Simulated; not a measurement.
# C4H7B (SMILES C#CB(C)C) at B3LYP/6-31G(d) (spherical functions)

Aim: the energy change on altering one bond length of C4H7B at B3LYP/6-31G* (spherical functions), from 2 runs. 

Program for the calculation: unnamed code.

33 further runs of the same task are left out: 33 set aside as unsound or not needed. Runs told in other sessions of the task aren't counted.

## (1) The molecule

C4H7B has 12 atoms, charge 0, and is taken as a singlet. As SMILES, `C#CB(C)C`. Geometry: relaxed at PBE0-D4/def2-TZVP.

Bond lengths: C1–C2 1.208 Å, C2–B3 1.525 Å, B3–C4 1.564 Å, B3–C5 1.564 Å, C1–H6 1.066 Å, C4–H7 1.093 Å, C4–H8 1.101 Å, C4–H9 1.091 Å, C5–H10 1.101 Å, C5–H11 1.091 Å, C5–H12 1.093 Å. Some angles: C1–C2–B3 179.9°, C2–B3–C4 119.1°, C2–B3–C5 119.2°, C4–B3–C5 121.7°, C2–C1–H6 180.0°, B3–C4–H7 113.4°, B3–C4–H8 106.2°, B3–C4–H9 114.2°, B3–C5–H10 106.3°, B3–C5–H11 114.3°.

## (2) A single-point energy at B3LYP/6-31G(d) (spherical functions)

File input.yaml:

```yaml
basis:
  gaussian:
    orbitals: 6-31G_st_-spherical.json
crystal:
  periodic: [false, false, false]
  atoms:
    - symbol: C
      position_ang: [-0.661600, 2.532300, 0.484500]
    - symbol: C
      position_ang: [-0.357900, 1.383300, 0.266900]
    - symbol: B
      position_ang: [0.024200, -0.067500, -0.009200]
    - symbol: C
      position_ang: [-0.665800, -1.205600, 0.811900]
    - symbol: C
      position_ang: [1.094600, -0.379000, -1.106000]
    - symbol: H
      position_ang: [-0.929800, 3.545600, 0.676300]
    - symbol: H
      position_ang: [-0.078400, -2.125800, 0.854900]
    - symbol: H
      position_ang: [-1.592200, -1.454800, 0.272500]
    - symbol: H
      position_ang: [-0.970700, -0.909700, 1.817200]
    - symbol: H
      position_ang: [2.071000, -0.357100, -0.598500]
    - symbol: H
      position_ang: [1.148800, 0.363300, -1.904000]
    - symbol: H
      position_ang: [0.995000, -1.380100, -1.532400]
accuracy: high
output:
  orbitals: {seedname: orbitals}
hamiltonian:
  xc: {name: B3LYP}
```

The basis set 6-31G* is read from a file made from the Basis Set Exchange's data (not shown).

The run is started by

```bash
$ dft run input.yaml --threads 1 --pin off --max-ram 2610MiB --events-out events.jsonl --progress --plain --runs-dir runs
```

Log:

```text
Warning: RAYON_NUM_THREADS=1 ignored (pool sized by the plan → 1); use --threads N
Functional definition: B3LYP
  name "B3LYP"
  parameter a0 = 0.2
  parameter ax = 0.72
  parameter ac = 0.81
  exchange = (1 - a0 - ax)*slater_x + ax*b88_x + a0*exact_x
  correlation = (1 - ac)*vwn_rpa_c + ac*lyp_c
2064 factors; integrals over basis functions are off by at most 3.2e-9 eV
mean field evaluation 1: about -4928.0198 eV, gradient 6.0e1 eV
mean field evaluation 2: about -4926.8922 eV, gradient 6.2e1 eV
mean field evaluation 4: about -4937.0407 eV, gradient 3.2e0 eV
mean field evaluation 8: about -4937.2898 eV, gradient 1.7e-1 eV
mean field evaluation 16: about -4937.2899 eV, gradient 3.6e-5 eV
mean field -4937.28988428 eV, -181.4420566321 hartree, gradient 6.1e-8 eV, S^2 0.000000; 0 other end points of the search recorded, 0 dependent functions left out
reference -4937.28992175 eV, -181.4420580091 hartree; 18, 18 occupied and 66, 66 virtual orbitals, 2064 factors
Total energy: -4937.28992175 eV, -181.4420580091 hartree
```

Wall time 8.7 s (1 thread of Arm Neoverse V2, shared host); peak memory 0.28 GiB.

## (3) The distorted shape, same level

File input.yaml:

```yaml
crystal:
  periodic: [false, false, false]
  atoms:
    - {symbol: C, position_ang: [-0.749695, 2.670307, 0.478051]}
    - {symbol: C, position_ang: [-0.445995, 1.521307, 0.260451]}
    - {symbol: B, position_ang: [-0.063895, 0.070507, -0.015649]}
    - {symbol: C, position_ang: [-0.753895, -1.067593, 0.805451]}
    - {symbol: C, position_ang: [1.006505, -0.240993, -1.112449]}
    - {symbol: H, position_ang: [-1.017895, 3.683607, 0.669851]}
    - {symbol: H, position_ang: [-0.078400, -2.125800, 0.854900]}
    - {symbol: H, position_ang: [-1.680295, -1.316793, 0.266051]}
    - {symbol: H, position_ang: [-1.058795, -0.771693, 1.810751]}
    - {symbol: H, position_ang: [1.982905, -0.219093, -0.604949]}
    - {symbol: H, position_ang: [1.060705, 0.501307, -1.910449]}
    - {symbol: H, position_ang: [0.906905, -1.242093, -1.538849]}
basis:
  gaussian: {orbitals: 6-31G_st_-spherical.json}
magnetization: {spin_polarized: false, initial_magnetization: 0}
hamiltonian: {xc: {name: B3LYP}}
accuracy: high
output: {orbitals: {seedname: orbitals}}
```

The basis set 6-31G* is read from a file made from the Basis Set Exchange's data (not shown).

The run is started by

```bash
$ dft run input.yaml --threads 1 --pin off --max-ram 2610MiB --events-out events.jsonl --progress --plain --runs-dir runs
```

Log, shortened:

```text
Warning: RAYON_NUM_THREADS=1 ignored (pool sized by the plan → 1); use --threads N
[... 7 set-up lines as earlier in the session ...]
2067 factors; integrals over basis functions are off by at most 2.9e-9 eV
mean field evaluation 1: about -4927.8612 eV, gradient 6.0e1 eV
mean field evaluation 2: about -4926.2365 eV, gradient 6.3e1 eV
mean field evaluation 4: about -4936.7314 eV, gradient 3.3e0 eV
mean field evaluation 8: about -4936.9765 eV, gradient 1.9e-1 eV
mean field evaluation 16: about -4936.9766 eV, gradient 2.6e-5 eV
mean field -4936.97661878 eV, -181.4305443371 hartree, gradient 2.7e-8 eV, S^2 0.000000; 0 other end points of the search recorded, 0 dependent functions left out
reference -4936.97665672 eV, -181.4305457316 hartree; 18, 18 occupied and 66, 66 virtual orbitals, 2067 factors
Total energy: -4936.97665672 eV, -181.4305457316 hartree
```

Run time: 8.1 s. Hardware: 1 thread of Arm Neoverse V2, shared host; peak memory 0.28 GiB.

## (4) What came out

Level: B3LYP/6-31G* (spherical functions).

| quantity | value |
| --- | --- |
| first shape: total energy | -181.44206 Eh |
| first shape: HOMO energy | -7.15 eV |
| first shape: LUMO energy | -1.21 eV |
| first shape: HOMO–LUMO gap | 5.94 eV |
| distorted shape: total energy | -181.43055 Eh |
| distorted shape: HOMO energy | -7.18 eV |
| distorted shape: LUMO energy | -1.25 eV |
| distorted shape: HOMO–LUMO gap | 5.93 eV |
| energy change with the C4–H7 bond stretched from 1.093 to 1.256 Å | 0.313 eV |

With the C4–H7 bond stretched from 1.093 to 1.256 Å the energy rises by 0.31 eV (7.2 kcal/mol). The first shape isn't relaxed at this level, so the change isn't measured from a minimum.
